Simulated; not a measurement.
# TePb: a surface, (100), 2 layers, part 4 of 4

What do the surfaces of TePb (100), 2 layers cost, and how tightly do they hold an electron? The runs shown use PAW. Its runs: bulk cell relaxed (PAW); bulk in the slab's orientation (PAW); the reference run (PAW); atoms relaxed (PAW); spin-orbit coupling on (PAW); no images along the normal (PAW).

DFT PBE; a cell built from a prototype (rocksalt type), not taken from measurement.

## 9. No images along the normal, PAW

Contents of input.yaml:

```yaml
crystal:
  lattice:
    - [4.6436706515, 0.0, 0.0]
    - [0.0, 4.6436706515, 0.0]
    - [0.0, 0.0, 19.2836]
  atoms:
    - { symbol: Pb, position: [0.0, 0.0, 0.4299954264] }
    - { symbol: Te, position: [0.5, 0.5, 0.4126686196] }
    - { symbol: Pb, position: [0.5, 0.5, 0.569994906] }
    - { symbol: Te, position: [0.0, 0.0, 0.5873410481] }
  periodic: [true, true, false]
kpoints:
  mp_grid: { grid: [6, 6, 1] }
scf:
  occupations: { method: fermi_dirac, width: 0.02 }
hamiltonian:
  xc: pbe
  pseudopotentials: { kind: paw }
output:
  forces: true
  stress: true
  eigenvalues: true
```

Launch:

```bash
> dft run input.yaml --threads 1 --pin off --max-ram 3584MiB --backend cpu --events-out ev --progress --plain --runs-dir out
```

What it wrote:

```text
Warning: crystal.periodic: the lattice vector that does not repeat stood 0.000° off the slab's normal, 19.284 Å along it as the deck builds it. The run solves the slab on a vector along the normal, 30.537 Å long, with every atom where it was (on the deck's vector they left 15.92 Å outside them, and the widest stretch free of ions among them is 2.70 Å). A fractional position that the run reports is one of the run's cell, which starts as this one, and not of the deck's: it goes into a deck with that cell's vectors. The slab on that cell runs as it stands in a deck that lists each atom with its symbol and moment, types crystal.periodic and leaves out crystal.checkpoint, crystal.saddle_side, crystal.structure_sha256, crystal.space_group, crystal.setting, crystal.reduce_to_primitive, crystal.supercell, crystal.defects and each atom's wyckoff. Where those keys changed the vectors of the plane, lay the indices of each lattice_plane and lattice_line anew on these rows. Along the normal they count this vector already. An outside_sphere can name other atoms there (type this run's as sites). In the order of the run's atom list the slab is: crystal.lattice: [[4.6436706515, 0.0, 0.0], [0.0, 4.6436706515, 0.0], [0.0, 0.0, 30.5366264844452]]; position: [0.0, 0.0, 0.27153817428885807]; position: [0.5, 0.5, 0.26059645445681723]; position: [0.5, 0.5, 0.3599465636762626]; position: [0.0, 0.0, 0.37090049357319954];
Warning: the atoms were moved onto the symmetric positions of the space group found under crystal.symmetry.tolerance 1.0e-5 (fractional; no operation is sought that the atoms, as they stand in a round, miss by more than twice it, and no atom is moved by as much as it), and the run uses the moved positions. Before a round's move an operation carried an atom to 1.86e-4 Å from where it should land, the largest such distance. Atom 0 (counting from 0) moved farthest, by 9.32e-5 Å; the longest move in fractions of the cell, of whichever atom, is 0.30 of the tolerance, in 1 round. To run the atoms as typed, lower crystal.symmetry.tolerance until the operations that they miss are no longer found, or set crystal.symmetry.detect: false (a key that needs symmetry detection or time reversal refuses this as the deck is read). The cell that the run holds for the slab and the positions used, fractions of it, in the order of the run's atom list, to be typed as slab_cell_height_set says: crystal.lattice: [[4.6436706515, 0.0, 0.0], [0.0, 4.6436706515, 0.0], [0.0, 0.0, 30.5366264844452]]; position: [0.0, 0.0, 0.2715412268050821]; position: [0.5, 0.5, 0.2605934019405932]; position: [0.5, 0.5, 0.3599496161924866]; position: [0.0, 0.0, 0.37089744105697553];
crystal.periodic: the lattice vector that does not repeat stood 0.000° off the slab's normal, 19.284 Å along it as the deck builds it. The run solves the slab on a vector along the normal, 30.537 Å long, with every atom where it was (on the deck's vector they left 15.92 Å outside them, and the widest stretch free of ions among them is 2.70 Å). A fractional position that the run reports is one of the run's cell, which starts as this one, and not of the deck's: it goes into a deck with that cell's vectors. The slab on that cell runs as it stands in a deck that lists each atom with its symbol and moment, types crystal.periodic and leaves out crystal.checkpoint, crystal.saddle_side, crystal.structure_sha256, crystal.space_group, crystal.setting, crystal.reduce_to_primitive, crystal.supercell, crystal.defects and each atom's wyckoff. Where those keys changed the vectors of the plane, lay the indices of each lattice_plane and lattice_line anew on these rows. Along the normal they count this vector already. An outside_sphere can name other atoms there (type this run's as sites). In the order of the run's atom list the slab is: crystal.lattice: [[4.6436706515, 0.0, 0.0], [0.0, 4.6436706515, 0.0], [0.0, 0.0, 30.5366264844452]]; position: [0.0, 0.0, 0.27153817428885807]; position: [0.5, 0.5, 0.26059645445681723]; position: [0.5, 0.5, 0.3599465636762626]; position: [0.0, 0.0, 0.37090049357319954];
Engine: dft
Pseudopotentials: kind: paw
Pseudopotential: Pb, paw, valence charge 14, recommended cutoff 420 eV (normal)
Pseudopotential: Te, paw, valence charge 16, recommended cutoff 420 eV (normal)
Functional definition: PBE
  parameter kappa = 0.804
  parameter beta = 0.06672455060314922
  exchange = pbe_x(kappa = kappa, mu = beta*pi^2/3)
  correlation = pbe_c(beta = beta)
Crystal: 4 atoms, lattice volume = 658.482 Å³
Basis set: ecut = 420 eV, 12847 PW (Γ), exchange–correlation on 64×64×432 points (8 copies of the dense FFT grid, shifted against one another)
Bands: 36, of which v1, the nominal top of the filled ones, is band 30 counted from 1 (29 counted from 0)
Symmetry: 16 space group operations
Space group: P4/nmm (ITA 129), of the structure as read, at distance tolerance 8.7e-5 Å
k-points: 10 of 36
Non-local potential: Pb, projectors of the file, l = 0: 2, l = 1: 2, l = 2: 2, l = 3: 2
Non-local potential: Te, projectors of the file, l = 0: 2, l = 1: 2, l = 2: 2, l = 3: 2
PAW form: soft (Blöchl's): semilocal exchange-correlation on the pseudo side does not see the compensation charge
PAW one-centre angular grid: Pb, 590 points (default); XC on 64 Gauss nodes
PAW one-centre angular grid: Te, 590 points (default); XC on 64 Gauss nodes
Initial density: superposition of atomic densities (neutral atoms: chi_scale 0, normalization atom), corrected by the library's trained network
Initial wavefunctions: pseudopotential atomic-orbital guess
Functional: x = pbe(κ = 0.804, μ = 0.2195149727645171), c = pbe(β = 0.06672455060314922)
SCF iter   1: F=—  HF=-37774.073834 eV  |F-HF|=—  |Δ(HF+E_count)|=         —  Δρ=6.93e-4  dr2=9.10e-3  ethr=1.77e-3  ⟨swp⟩=15.5  Hψ=2286  notcnv=0
preconditioner: auto → Resta (q_TF=auto, 1.830 Å⁻¹)  ε∞=1.4  [insulator: Δε(μ)=1.567 eV  Ē_g=13.652 eV  σ=0.020 eV  W_gap=1.00  n_scr=60 (ndim 8)  ℏωp=9.2 eV  f_vac=0.751  D(μ)=0.00/eV (n_scr^D=0)  ε∞_Penn≈1.4  vacuum switching on, ρ_ref=1.4e-2 e/Å³]
SCF iter   2: F=—  HF=-37774.071249 eV  |F-HF|=—  |Δ(HF+E_count)|=   2.59e-3  Δρ=3.62e-4  dr2=1.25e-3  ethr=1.52e-5  ⟨swp⟩=4.1  Hψ=986  notcnv=0  defer=17
SCF iter   3: F=—  HF=-37774.071265 eV  |F-HF|=—  |Δ(HF+E_count)|=   1.63e-5  Δρ=1.55e-4  dr2=2.07e-4  ethr=2.08e-6  ⟨swp⟩=3.9  Hψ=827  notcnv=0  defer=17
SCF iter   4: F=—  HF=-37774.071406 eV  |F-HF|=—  |Δ(HF+E_count)|=   1.40e-4  Δρ=4.94e-5  dr2=3.50e-5  ethr=3.46e-7  ⟨swp⟩=3.3  Hψ=604  notcnv=0  defer=17
SCF iter   5: F=—  HF=-37774.071484 eV  |F-HF|=—  |Δ(HF+E_count)|=   7.79e-5  Δρ=1.82e-5  dr2=4.74e-6  ethr=5.83e-8  ⟨swp⟩=4.7  Hψ=818  notcnv=0  defer=16
SCF iter   6: F=—  HF=-37774.071485 eV  |F-HF|=—  |Δ(HF+E_count)|=   1.75e-6  Δρ=8.35e-6  dr2=1.27e-6  ethr=7.91e-9  ⟨swp⟩=3.0  Hψ=719  notcnv=0  defer=16
SCF iter   7: F=—  HF=-37774.071485 eV  |F-HF|=—  |Δ(HF+E_count)|=   4.18e-8  Δρ=4.02e-6  dr2=3.75e-7  ethr=2.11e-9  ⟨swp⟩=2.9  Hψ=710  notcnv=0  defer=16
SCF iter   8: F=-37774.071485 eV  HF=-37774.071485 eV  |F-HF|=1.47e-8  |Δ(HF+E_count)|=   5.00e-8  Δρ=8.91e-7  dr2=2.10e-8  ethr=1.67e-10  ⟨swp⟩=13.4  Hψ=2137  notcnv=0
SCF 1 converged in 8 iterations: F = -37774.071485 eV  dr2 = 2.10e-8
SCF converged after 8 iterations
Free energy (F): -37774.071485 eV
Harris-Foulkes:  -37774.071485 eV  (|F-HF|=1.47e-8)
Internal energy: -37774.071485 eV  (E = F + TS)
E sigma→0 (E₀):  -37774.071485 eV
Fermi energy:    -3.967831 eV
--- Per-component energies (eV) ---
  E_band       = -1418.244068
  E_kinetic    = 934.267398
  E_local      = -92128.362976  (includes V_loc(G=0)·N_el)
  E_nonlocal   = 79.374617
  E_hartree    = 45796.630160
  E_xc         = -689.324687
  E_vxc        = -471.685068  (∫ρ·V_xc dr)
  E_paw        = -30133.284045  (= ΣΔE_a)
  E_vpaw       = -1425.084921  (= ΣTr[D̂ρ^β])
  E_aug_tail   = -0.000299  (compensation charges beyond the density's cutoff)
  E_ewald      = 38366.628347
  E_smearing   = -0.000000  (= −TS)
  E_closure    = 0.000000  (closes the sum)
  Σ components = -37774.071485   (vs F -37774.071485, Δ=0.00e0)
--- Forces (eV/Å), atoms counted from 1 ---
  atom   1  Pb    -0.00000000     0.00000000     0.00109073
  atom   2  Te    -0.00000000     0.00000000    -0.00018901
  atom   3  Pb     0.00000000     0.00000000    -0.00109073
  atom   4  Te     0.00000000     0.00000000     0.00018901
  max |Σ_I F_I| component: 2.71e-20 eV/Å
--- 2D stress c σ (N/m, compression-positive) ---
        0.009145      -0.000000       0.000000
       -0.000000       0.009145       0.000000
        0.000000       0.000000       0.000000
  P = ½ c Tr σ = 0.0091 N/m
--- Band table (eV; the first three rows and the last of 10) ---
  k-point 0: bands = ["-40.5204", "-40.5203", "-40.5137", "-40.5137", "-40.5134", "-40.5134", "-40.5122", "-40.5121", "-40.5086", "-40.5085", "-21.2851", "-21.2305", "-21.2283", "-21.2259", "-21.2235", "-21.2235", "-21.2148", "-21.2077", "-21.1979", "-21.1979", "-16.0331", "-14.8924", "-11.6993", "-10.8165", "-7.2926", "-6.8599", "-6.8599", "-5.8906", "-5.8906", "-5.3176", "-2.5937", "-0.7703 (-0.7703°)", "-0.6625 (-0.6636°)", "-0.3583", "-0.3583", "-0.2490"]
  k-point 1: bands = ["-40.5204", "-40.5203", "-40.5137", "-40.5137", "-40.5134", "-40.5134", "-40.5122", "-40.5121", "-40.5085", "-40.5084", "-21.2789", "-21.2317", "-21.2300", "-21.2263", "-21.2256", "-21.2213", "-21.2132", "-21.2081", "-21.2003", "-21.1972", "-15.8896", "-14.8128", "-12.0286", "-11.1452", "-7.2866", "-6.6492", "-6.5687", "-5.7131", "-5.4848", "-5.3834", "-2.7264", "-1.4473 (-1.4473°)", "-1.2520 (-1.2520°)", "-0.8132", "-0.7364", "-0.6627"]
  k-point 2: bands = ["-40.5203", "-40.5202", "-40.5137", "-40.5136", "-40.5135", "-40.5135", "-40.5122", "-40.5122", "-40.5083", "-40.5082", "-21.2644", "-21.2375", "-21.2366", "-21.2324", "-21.2235", "-21.2132", "-21.2129", "-21.2059", "-21.2036", "-21.1979", "-15.4883", "-14.7100", "-12.5683", "-11.8808", "-7.0035", "-6.0621", "-5.9892", "-5.5891", "-5.3068", "-4.7532", "-2.9190", "-2.8487", "-2.5747", "-1.9428", "-1.7873", "-1.4127"]
  k-point 9: bands = ["-40.5201", "-40.5201", "-40.5138", "-40.5138", "-40.5134", "-40.5134", "-40.5124", "-40.5124", "-40.5078", "-40.5078", "-21.2725", "-21.2725", "-21.2317", "-21.2317", "-21.2210", "-21.2210", "-21.1978", "-21.1978", "-21.1968", "-21.1968", "-14.6213", "-14.6213", "-12.0183", "-12.0183", "-8.4424", "-8.4424", "-7.3134", "-7.3134", "-5.9960", "-5.9960", "-1.5421", "-1.5421", "-0.7120", "-0.7120", "0.9268", "0.9268"]
  ° read free of the cell's end (the report's vacuum.weakly_bound_levels)
```

It took 19 s on 1 thread of Intel Xeon Platinum 8259CL at 2.50GHz (Skylake/Cascade Lake), shared host; peak memory 0.8 GiB.

In short: gap on the k mesh 1.57 eV.

## 10. All runs together

| run | surface energy (J/m²) | work function (eV; upper / lower face where they differ) | gap (eV) | largest force (eV/Å) | time |
| --- | --- | --- | --- | --- | --- |
| Slab as cut, PAW | 0.195 | 3.78 | 1.44 (mesh) | 0.713 | 15 s |
| Atoms relaxed, PAW | 0.110 | 3.97 | 1.57 (mesh) | 0.002 | 56 s |
| Spin-orbit coupling on, PAW | – | 4.17 | 0.91 (mesh) | 0.049 | 1.8 min |
| No images along the normal, PAW | 0.110 | – | 1.57 (mesh) | 0.001 | 19 s |

Surface energy: (F of the slab less that of as many bulk atoms) over twice the area, the bulk computed in the slab's orientation.

## 11. Summary of results

What follows sums up all 4 parts.

| quantity | value |
| --- | --- |
| surface energy (PAW, relaxed) | 0.11 J/m² |
| work function (PAW, relaxed) | 3.97 eV |

What this shows: By PAW the surface costs 0.19 J/m² as cut and 0.11 J/m² relaxed. Spin-orbit coupling on moves the work function by +0.20 eV (PAW). With a gap the Fermi level lies anywhere inside it, so the work function printed is no measured quantity. Thickness wasn't converged, and no reconstruction was sought.

The gaps are Kohn-Sham values of a semilocal functional, not quasiparticle or optical gaps. 
